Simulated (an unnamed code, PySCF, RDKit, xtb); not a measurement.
# AlSi2NH8O2: ranking a sample of isomers, part 3 of 3

Which of a sample of isomers of AlSi2NH8O2 is the most stable in the gas at 298.15 K, and what are its properties? The sample is small against all isomers, and the most stable one of this formula need not be in it.

xtb, the unnamed code and PySCF; isolated molecules. Earlier steps stand in the parts before.

## Step 15: NMR shieldings (GIAO PBE0/pcSseg-1)

An in-house driver calls PySCF's response routines at GIAO PBE0/pcSseg-1; it has no typed input.

The program printed:

```text
coarse grid: 13072 points
cycle   1  E = -1030.7137427685  dE =  2.916e-01  |g| = 1.171e+00  |ddm| = 3.470e+00
cycle   2  E = -1030.2272250723  dE =  4.865e-01  |g| = 1.956e+00  |ddm| = 2.120e+00
cycle   3  E = -1030.9560483489  dE = -7.288e-01  |g| = 1.402e-01  |ddm| = 1.557e+00
cycle   4  E = -1030.9583930896  dE = -2.345e-03  |g| = 9.328e-02  |ddm| = 1.414e-01
cycle   5  E = -1030.9601648643  dE = -1.772e-03  |g| = 8.236e-03  |ddm| = 5.509e-02
cycle   6  E = -1030.9601774608  dE = -1.260e-05  |g| = 1.095e-03  |ddm| = 8.279e-03
cycle   7  E = -1030.9601776341  dE = -1.733e-07  |g| = 1.622e-04  |ddm| = 1.103e-03
final grid: 112128 points
cycle   8  E = -1031.0114554766  dE = -4.955e-06  |g| = 1.105e-02  |ddm| = 1.215e-02
cycle   9  E = -1031.0114179796  dE =  3.750e-05  |g| = 1.805e-02  |ddm| = 1.604e-02
cycle  10  E = -1031.0114768500  dE = -5.887e-05  |g| = 4.428e-04  |ddm| = 1.042e-02
cycle  11  E = -1031.0114768783  dE = -2.832e-08  |g| = 2.261e-04  |ddm| = 4.502e-04
cycle  12  E = -1031.0114768883  dE = -1.006e-08  |g| = 3.910e-05  |ddm| = 1.465e-04
cycle  13  E = -1031.0114768886  dE = -2.849e-10  |g| = 5.979e-06  |ddm| = 3.014e-05
converged SCF energy = -1031.0114768886

GIAO shielding tensors (ppm)
atom      isotropic    diamagn.    paramagn.     s11        s22        s33       span
  0 Al     472.182     798.002    -325.820    413.443    465.289    537.814    124.371
  1 N      264.766     317.394     -52.627    232.956    279.808    281.536     48.580
  2 O      325.815     399.139     -73.323    311.651    326.872    338.923     27.272
  3 O      325.738     400.405     -74.667    311.479    326.721    339.013     27.534
  4 Si     393.689     878.740    -485.051    350.044    353.340    477.683    127.640
  5 Si     393.694     878.345    -484.650    349.880    353.509    477.694    127.813
  6 H       31.203      30.202       1.001     23.604     27.056     42.949     19.344
  7 H       31.203      29.059       2.143     23.605     27.051     42.952     19.347
  8 H       26.075      29.943      -3.868     22.637     24.762     30.828      8.191
  9 H       26.188      27.945      -1.756     22.904     24.397     31.264      8.360
 10 H       26.191      29.045      -2.854     22.879     24.398     31.296      8.418
 11 H       26.071      29.528      -3.457     22.620     24.781     30.811      8.191
 12 H       26.190      28.343      -2.153     22.892     24.394     31.285      8.393
 13 H       26.191      26.932      -0.741     22.892     24.395     31.286      8.394
```

Isotropic shieldings (absolute, not shifts):

```
atoms  shielding (ppm)
  Al1            472.2
   N2            264.8
   O3            325.8
   O4            325.7
  Si5            393.7
  Si6            393.7
   H7            31.20
   H8            31.20
   H9            26.08
  H10            26.19
  H11            26.19
  H12            26.07
  H13            26.19
  H14            26.19
```

## Step 16: The cation at the same geometry (PBE0/def2-SVPD)

input.yaml

```yaml
crystal:
  periodic: [false, false, false]
  atoms:
    - symbol: Al
      position_ang: [1.251745, 0.033998, -1.211920]
    - symbol: N
      position_ang: [1.765624, -0.917213, -2.595161]
    - symbol: O
      position_ang: [1.143329, -0.688502, 0.314746]
    - symbol: O
      position_ang: [0.866471, 1.670099, -1.409889]
    - symbol: Si
      position_ang: [0.944425, -1.096541, 1.893238]
    - symbol: Si
      position_ang: [0.433071, 3.248881, -1.277670]
    - symbol: H
      position_ang: [2.013016, -1.898422, -2.559967]
    - symbol: H
      position_ang: [1.854631, -0.561153, -3.538826]
    - symbol: H
      position_ang: [0.207835, -0.025259, 2.633681]
    - symbol: H
      position_ang: [2.273101, -1.296489, 2.549492]
    - symbol: H
      position_ang: [0.164420, -2.367368, 2.003758]
    - symbol: H
      position_ang: [0.082440, 3.590735, 0.136127]
    - symbol: H
      position_ang: [-0.754299, 3.533956, -2.140588]
    - symbol: H
      position_ang: [1.558465, 4.132573, -1.711564]
basis:
  gaussian:
    orbitals: def2-SVPD
total_charge: 1
magnetization:
  spin_polarized: true
  initial_magnetization: 1
hamiltonian:
  xc: pbe0
```

Started as:

```bash
$ dft run input.yaml --threads 2 --pin off --max-ram 6090MiB --events-out events.jsonl --progress --plain --runs-dir runs
```

The program printed, shortened:

```text
Warning: RAYON_NUM_THREADS=2 ignored (pool sized by the plan → 2); use --threads N
[... 2 set-up lines as earlier in the session ...]
[...]
1792 factors; their error is unknown
[...]
mean field -28036.08798319 eV, -1030.3072298391 hartree, gradient 8.7e-6 eV, S^2 0.759666; 9 other end points of the search recorded, 0 dependent functions left out
reference -28036.08803869 eV, -1030.3072318788 hartree; 36, 35 occupied and 166, 167 virtual orbitals, 1792 factors
Total energy: -28036.08803869 eV, -1030.3072318788 hartree
```

It took 1.7 min on 2 threads of Arm Neoverse V1, shared host; peak memory 1.3 GiB.

Difference from the parent: 9.69 eV.

## Step 17: The anion at the same geometry (PBE0/def2-SVPD)

input.yaml

```yaml
crystal:
  periodic: [false, false, false]
  atoms:
    - {symbol: Al, position_ang: [1.251745, 0.033998, -1.211920]}
    - {symbol: "N", position_ang: [1.765624, -0.917213, -2.595161]}
    - {symbol: O, position_ang: [1.143329, -0.688502, 0.314746]}
    - {symbol: O, position_ang: [0.866471, 1.670099, -1.409889]}
    - {symbol: Si, position_ang: [0.944425, -1.096541, 1.893238]}
    - {symbol: Si, position_ang: [0.433071, 3.248881, -1.277670]}
    - {symbol: H, position_ang: [2.013016, -1.898422, -2.559967]}
    - {symbol: H, position_ang: [1.854631, -0.561153, -3.538826]}
    - {symbol: H, position_ang: [0.207835, -0.025259, 2.633681]}
    - {symbol: H, position_ang: [2.273101, -1.296489, 2.549492]}
    - {symbol: H, position_ang: [0.164420, -2.367368, 2.003758]}
    - {symbol: H, position_ang: [0.082440, 3.590735, 0.136127]}
    - {symbol: H, position_ang: [-0.754299, 3.533956, -2.140588]}
    - {symbol: H, position_ang: [1.558465, 4.132573, -1.711564]}
basis:
  gaussian:
    orbitals: def2-SVPD
total_charge: -1
magnetization:
  spin_polarized: true
  initial_magnetization: 1
hamiltonian:
  xc: pbe0
scf:
  lower_state_search: off
```

Started as:

```bash
$ dft run input.yaml --threads 2 --pin off --max-ram 6090MiB --events-out events.jsonl --progress --plain --runs-dir runs
```

The program printed, shortened:

```text
Warning: RAYON_NUM_THREADS=2 ignored (pool sized by the plan → 2); use --threads N
[... 2 set-up lines as earlier in the session ...]
[...]
1792 factors; their error is unknown
[...]
mean field -28045.47545672 eV, -1030.6522131284 hartree, gradient 5.5e-6 eV, S^2 0.750924; 0 other end points of the search recorded, 0 dependent functions left out
reference -28045.47551292 eV, -1030.6522151937 hartree; 37, 36 occupied and 165, 166 virtual orbitals, 1792 factors
Total energy: -28045.47551292 eV, -1030.6522151937 hartree
Checks for a lower state left out: stability, starts, cluster_reference, orbital_swaps, neighbouring_geometries, increment
```

Run time: 13 s. Hardware: 2 threads of Arm Neoverse V1, shared host; peak memory 0.8 GiB.

Parent less the species with the added electron: -0.30 eV. In this basis the extra electron isn't bound at this geometry, so the number hangs on the basis; a diffuse state bound by the dipole can't be described by it.

## Step 18: The triplet at the same geometry (PBE0/def2-SVPD)

Edit input.yaml of step 17 so:

```diff
@@ -4,3 +4,3 @@
     - {symbol: Al, position_ang: [1.251745, 0.033998, -1.211920]}
-    - {symbol: "N", position_ang: [1.765624, -0.917213, -2.595161]}
+    - {symbol: N, position_ang: [1.765624, -0.917213, -2.595161]}
     - {symbol: O, position_ang: [1.143329, -0.688502, 0.314746]}
@@ -18,11 +18,4 @@
 basis:
-  gaussian:
-    orbitals: def2-SVPD
-total_charge: -1
-magnetization:
-  spin_polarized: true
-  initial_magnetization: 1
-hamiltonian:
-  xc: pbe0
-scf:
-  lower_state_search: off
+  gaussian: {orbitals: def2-SVPD}
+hamiltonian: {xc: pbe0}
+magnetization: {spin_polarized: true, initial_magnetization: 2}
```

Started as:

```bash
$ dft run input.yaml --threads 2 --pin off --max-ram 6090MiB --events-out events.jsonl --progress --plain --runs-dir runs
```

The program printed, shortened:

```text
Warning: RAYON_NUM_THREADS=2 ignored (pool sized by the plan → 2); use --threads N
[... 2 set-up lines as earlier in the session ...]
[...]
1792 factors; their error is unknown
[...]
mean field -28040.31714736 eV, -1030.4626487560 hartree, gradient 2.4e-5 eV, S^2 2.003215; 6 other end points of the search recorded, 0 dependent functions left out
reference -28040.31721377 eV, -1030.4626511965 hartree; 37, 35 occupied and 165, 167 virtual orbitals, 1792 factors
Total energy: -28040.31721377 eV, -1030.4626511965 hartree
```

Wall time 40 s (2 threads of Arm Neoverse V1, shared host); peak memory 0.96 GiB.

It lies 5.46 eV above the singlet.

## Step 19: What came out

The summary covers parts 1 to 3.

```
                                           quantity                                                                                                                   value
                             lowest structure found                                                                                  [NH2][Al]([O][SiH3])[O][SiH3], singlet
                                      next finalist                                                             N[SiH2][O][AlH][O][SiH3], singlet, 6.1 kcal/mol higher in G
          share at equilibrium, among the finalists                                                                                                                 100.0 %
                                             funnel  80 starts, 66 minima at GFN2-xTB from these starts (68 with those found later), 12 screening runs, 4 relaxed, 4 ranked
                     dipole moment (PBE0/def2-SVPD)                                                                                                                  1.45 D
                       HOMO energy (PBE0/def2-SVPD)                                                                                                                -7.66 eV
                       LUMO energy (PBE0/def2-SVPD)                                                                                                                -0.82 eV
                     HOMO–LUMO gap (PBE0/def2-SVPD)                                                                                                                 6.84 eV
              lowest excitation (TD-PBE0/def2-SVPD)                                                                                                     5.60 eV (f = 0.037)
       strongest of the states computed, same level                                                                                                     7.60 eV (f = 0.123)
lowest triplet excitation, same level, Tamm-Dancoff                                                                                                                 5.27 eV
                         vertical ionisation energy                                                                                                                 9.69 eV
                         vertical electron affinity                                                                      -0.30 eV (unbound: the value depends on the basis)
                      vertical triplet less singlet                                                                                                                +5.46 eV
```

**Reading.** The lowest structure found is `[NH2][Al]([O][SiH3])[O][SiH3]`. Among the finalists first place is clear (6.1 kcal/mol); structures outside the list aren't covered. With 10 minima in the window unscreened, the next finalist need not be the second lowest, and margin and share hold for the finalists alone. r2SCAN-D4/def2-SVP, PBE0-D4/def2-SVP, HF/def2-SVP and MP2/def2-SVP already put its bonding pattern lowest among the structures in one piece; GFN2-xTB favours the singlet N[SiH2][O][AlH][O][SiH3]; HF/STO-3G favours the singlet [NH]1[SiH2][O][AlH2][OH][SiH2]1 ‡ (c639b, not a finalist). 10 minima inside the window were never screened. The search is not exhaustive (a finite list of starts, one conformer a finalist), so a lower isomer can't be ruled out.

‡ marks the bonded skeleton alone, with all bonds drawn single: no Lewis structure was assigned that passes a check against the bond lengths.
